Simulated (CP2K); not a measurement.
# PM3 run of C2H5OSi (SMILES C=C[SiH]O)

Aim: the energy difference between two shapes of C2H5OSi at PM3, from 2 runs. 

The calculation is run with CP2K 2026.2.

**1. Starting point**

The species is C2H5OSi (9 atoms), meant as a doublet with charge 0. SMILES: `C=C[SiH]O`. The coordinates come from a GFN2-xTB relaxation.

Bond lengths: C1–C2 1.340 Å, C2–Si3 1.843 Å, Si3–O4 1.627 Å, C1–H5 1.078 Å, C1–H6 1.078 Å, C2–H7 1.083 Å, Si3–H8 1.454 Å, O4–H9 0.957 Å. Angles: C1–C2–Si3 125.5°, C2–Si3–O4 117.2°, C1–C2–H7 117.8°, Si3–C2–H7 116.4°, C2–C1–H5 122.3°, C2–C1–H6 121.8°, C2–Si3–H8 117.0°, O4–Si3–H8 111.0°, Si3–O4–H9 122.4°, H5–C1–H6 115.9°.

**2. Energy and forces at PM3**

File molecule.xyz:

```xyz
9

C      0.002040     1.300590    -0.792380
C      0.514470     0.062530    -0.757210
Si     0.455950    -1.079060     0.687930
O     -0.541540    -0.679850     1.909420
H      0.127850     1.952160    -1.641660
H     -0.571320     1.701710     0.027410
H      1.098590    -0.266690    -1.607800
H      0.383310    -2.502410     0.401560
H     -1.469350    -0.488980     1.772740
```

File mol.inp:

```
&FORCE_EVAL
    METHOD Quickstep
    &DFT
        MULTIPLICITY 2
        UKS T
        ! Quickstep
        &QS
            METHOD PM3
            EPS_DEFAULT 1.0E-10
            &SE
                &COULOMB
                    CUTOFF [angstrom] 50
                    RC_RANGE [angstrom] 0
                &END COULOMB
                &EXCHANGE
                    CUTOFF [angstrom] 50
                    RC_RANGE [angstrom] 0
                &END EXCHANGE
            &END SE
        &END QS
        &POISSON
            PERIODIC NONE
            POISSON_SOLVER ANALYTIC
        &END POISSON
        ! SCF settings
        &SCF
            SCF_GUESS ATOMIC
            EPS_SCF 1.0E-06
            MAX_SCF 30
            &OT
                MINIMIZER DIIS
                PRECONDITIONER FULL_ALL
            &END OT
            &OUTER_SCF
                EPS_SCF 1.0E-06
                MAX_SCF 10
            &END OUTER_SCF
        &END SCF
        ! extra output
        &PRINT
            &MOMENTS
                PERIODIC F
                REFERENCE COM
                MAX_MOMENT 1
            &END MOMENTS
            &MO_CUBES
                NLUMO 3
                NHOMO -1
                WRITE_CUBE F
            &END MO_CUBES
            &HIRSHFELD OFF
            &END HIRSHFELD
        &END PRINT
    &END DFT
    &SUBSYS
        ! box in angstrom
        &CELL
            ABC 10.6 12.5 11.6
            PERIODIC NONE
        &END CELL
        &TOPOLOGY
            COORD_FILE_NAME molecule.xyz
            COORD_FILE_FORMAT XYZ
            &CENTER_COORDINATES
            &END CENTER_COORDINATES
        &END TOPOLOGY
    &END SUBSYS
    ! extra output
    &PRINT
        &FORCES ON
        &END FORCES
    &END PRINT
&END FORCE_EVAL

&GLOBAL
    PROJECT mol
    RUN_TYPE ENERGY_FORCE
    PRINT_LEVEL MEDIUM
&END GLOBAL
```

Launch:

```bash
$ OMP_NUM_THREADS=1 cp2k.psmp mol.inp > mol.out
```

Log:

```text
CP2K| version string:                                       CP2K version 2026.2
[...]
 GLOBAL| Method name                                                        CP2K
[...]
 GLOBAL| Run type                                                   ENERGY_FORCE
[...]
                             - Atoms:                                          9
[...]
                             - Spherical basis functions:                     21
[...]
 Number of electrons:                                                         12
[...]
     1 OT DIIS     0.15E+00    0.0     0.18166410       -20.2015075011 -2.02E+01
[...]
    14 OT DIIS     0.15E+00    0.0     0.00000030       -24.9807590969 -5.38E-10
  *** SCF run converged in    14 steps ***
  Core-core repulsion energy [eV]:                           1199.87158820647801
  Core Hamiltonian energy [eV]:                             -1063.26473861884233
  Two-electron integral energy [eV]:                        -1632.73574880189790
  Electronic energy [eV]:                                   -1879.63261301979105
  Total energy [eV]:                                         -679.76102481331316
  Atomic reference energy [eV]:                               678.35758113891347
  Heat of formation [kcal/mol]:                               -32.36418254707814
[...]
 SE_DIPOLE| Moment [Debye]          1.12033658      -0.23458646       1.26895783
 SE_DIPOLE| Derivative [a.u.]       0.00000000       0.00000000       0.00000000
 *** WARNING in qs_scf_post_se.F:140 :: Printing of MO cube files not ***
 *** implemented for Semi-Empirical method.                           ***
 ENERGY| Total FORCE_EVAL ( QS ) energy [hartree]            -24.980759096886882
 FORCES| Atomic forces [hartree/bohr]
 FORCES|   Atom     x               y               z               |f|
 FORCES|      1  3.92240009E-03 -1.68238397E-02  4.08181944E-03   1.77507198E-02
 FORCES|      2 -2.01139853E-03 -2.23755270E-03  1.40770391E-02   1.43949782E-02
 FORCES|      3  1.33732468E-02  1.29476753E-02 -3.53460453E-02   3.99478277E-02
 FORCES|      4 -3.22719702E-02  1.24074408E-02  2.76224265E-02   4.42540743E-02
 FORCES|      5 -2.87867786E-04  5.03110540E-03 -3.48629965E-03   6.12773813E-03
 FORCES|      6 -3.05582021E-03  3.78284349E-03  3.80694913E-03   6.17582413E-03
 FORCES|      7  3.27946188E-03 -4.40816846E-03 -5.04104292E-03   7.45646921E-03
 FORCES|      8  4.22948695E-03 -9.91265983E-03 -5.86953869E-03   1.22719546E-02
 FORCES|      9  1.28224610E-02 -7.86844320E-04  1.54692303E-04   1.28475118E-02
 FORCES| Sum     1.87350135E-16 -3.46944695E-17  2.77555756E-17
 FORCES| Total atomic force                                       1.92546492E-16
[...]
```

Run time: 1.1 s. Hardware: 1 thread of Arm Neoverse V1, shared host.

**3. The distorted shape, same level**

File molecule.xyz:

```xyz
9

C     -0.013121     1.319568    -0.782278
C      0.486404     0.059102    -0.748774
Si     0.471454    -1.120203     0.727461
O     -0.559273    -0.708026     1.914355
H      0.181822     1.916166    -1.614361
H     -0.604958     1.700457     0.015797
H      1.094611    -0.259004    -1.570142
H      0.410930    -2.507215     0.404519
H     -1.432650    -0.508708     1.799097
```

File gas.inp:

```
&GLOBAL
  PROJECT gas
  RUN_TYPE ENERGY_FORCE
  PRINT_LEVEL MEDIUM
&END GLOBAL

&FORCE_EVAL
  METHOD QS
  &DFT
    MULTIPLICITY 2
    SPIN_POLARIZED T
    ! Quickstep
    &QS
      METHOD PM3
      EPS_DEFAULT 1.0E-10
      &SE
        &COULOMB
          CUTOFF [angstrom] 50
          RC_RANGE [angstrom] 0
        &END COULOMB
        &EXCHANGE
          CUTOFF [angstrom] 50
          RC_RANGE [angstrom] 0
        &END EXCHANGE
      &END SE
    &END QS
    &POISSON
      PERIODIC NONE
      POISSON_SOLVER ANALYTIC
    &END POISSON
    ! self-consistent field
    &SCF
      SCF_GUESS ATOMIC
      EPS_SCF 1.0E-06
      MAX_SCF 30
      &OT
        MINIMIZER DIIS
        PRECONDITIONER FULL_ALL
      &END OT
      &OUTER_SCF
        EPS_SCF 1.0E-06
        MAX_SCF 10
      &END OUTER_SCF
    &END SCF
    ! extra output
    &PRINT
      &MOMENTS
        PERIODIC F
        REFERENCE COM
        MAX_MOMENT 1
      &END MOMENTS
      &MO_CUBES
        NLUMO 3
        NHOMO -1
        WRITE_CUBE F
      &END MO_CUBES
      &HIRSHFELD OFF
      &END HIRSHFELD
    &END PRINT
  &END DFT
  ! structure
  &SUBSYS
    ! vacuum box
    &CELL
      ABC 10.5 12.4 11.5
      PERIODIC NONE
    &END CELL
    &TOPOLOGY
      COORD_FILE_NAME molecule.xyz
      COORD_FILE_FORMAT XYZ
      &CENTER_COORDINATES
      &END CENTER_COORDINATES
    &END TOPOLOGY
  &END SUBSYS
  ! extra output
  &PRINT
    &FORCES ON
    &END FORCES
  &END PRINT
&END FORCE_EVAL
```

Launch:

```bash
$ OMP_NUM_THREADS=1 cp2k.psmp gas.inp > gas.out
```

Log:

```text
CP2K| version string:                                       CP2K version 2026.2
[...]
 GLOBAL| Method name                                                        CP2K
[...]
 GLOBAL| Run type                                                   ENERGY_FORCE
[...]
                             - Atoms:                                          9
[...]
                             - Spherical basis functions:                     21
[...]
 Number of electrons:                                                         12
[...]
     1 OT DIIS     0.15E+00    0.0     0.18258569       -20.1548628177 -2.02E+01
[...]
    17 OT DIIS     0.15E+00    0.0     0.00000089       -24.9728334966 -1.21E-10
  *** SCF run converged in    17 steps ***
  Core-core repulsion energy [eV]:                           1201.02344908642522
  Core Hamiltonian energy [eV]:                             -1064.50894633030885
  Two-electron integral energy [eV]:                        -1632.11972203814116
  Electronic energy [eV]:                                   -1880.56880734937931
  Total energy [eV]:                                         -679.54535826295410
  Atomic reference energy [eV]:                               678.35758113891347
  Heat of formation [kcal/mol]:                               -27.39079335274078
[...]
 SE_DIPOLE| Moment [Debye]          1.03438494      -0.13522130       1.08868416
 SE_DIPOLE| Derivative [a.u.]       0.00000000       0.00000000       0.00000000
 *** WARNING in qs_scf_post_se.F:140 :: Printing of MO cube files not ***
 *** implemented for Semi-Empirical method.                           ***
 ENERGY| Total FORCE_EVAL ( QS ) energy [hartree]            -24.972833497034866
 FORCES| Atomic forces [hartree/bohr]
 FORCES|   Atom     x               y               z               |f|
 FORCES|      1  1.25321582E-02 -5.70984856E-02  1.63822069E-02   6.07097088E-02
 FORCES|      2 -8.83713173E-03  1.12021576E-02  2.85088921E-02   3.18800903E-02
 FORCES|      3  1.07423905E-02  2.64271271E-02 -4.18253947E-02   5.06276174E-02
 FORCES|      4  2.42789644E-02 -1.95965090E-03  3.61682360E-02   4.36056148E-02
 FORCES|      5  1.72018594E-03  2.33603866E-02 -2.26531138E-02   3.25857371E-02
 FORCES|      6 -7.75944850E-03  8.59006251E-03  9.58866218E-03   1.50313225E-02
 FORCES|      7  7.16239938E-03 -6.92074565E-03 -1.17955139E-02   1.54379672E-02
 FORCES|      8  3.84980206E-03 -1.56091508E-02 -6.26466533E-03   1.72543500E-02
 FORCES|      9 -4.36893203E-02  1.20082990E-02 -8.10930946E-03   4.60295215E-02
 FORCES| Sum    -4.16333634E-17  9.02056208E-17  4.99600361E-16
 FORCES| Total atomic force                                       5.09382873E-16
[...]
```

Run time: 1.1 s. Hardware: 1 thread of Arm Neoverse V1, shared host.

**4. Summary of results**

At PM3:

```
                                                  quantity           value
                                 first shape: total energy    -24.98076 Eh
                                first shape: dipole moment          1.71 D
    first shape: heat of formation at this unrelaxed shape  -32.4 kcal/mol
                     first shape: largest force on an atom      2.276 eV/Å
                             distorted shape: total energy    -24.97283 Eh
                            distorted shape: dipole moment          1.51 D
distorted shape: heat of formation at this unrelaxed shape  -27.4 kcal/mol
                 distorted shape: largest force on an atom      3.122 eV/Å
                    energy change with the atoms displaced        0.216 eV
```

In words: With the atoms displaced the energy rises by 0.22 eV (20.8 kJ/mol). The first shape isn't relaxed at this level, so the change isn't measured from a minimum. The largest force (first shape) is 2.28 eV/Å: the shape isn't a stationary point for this species at this level.
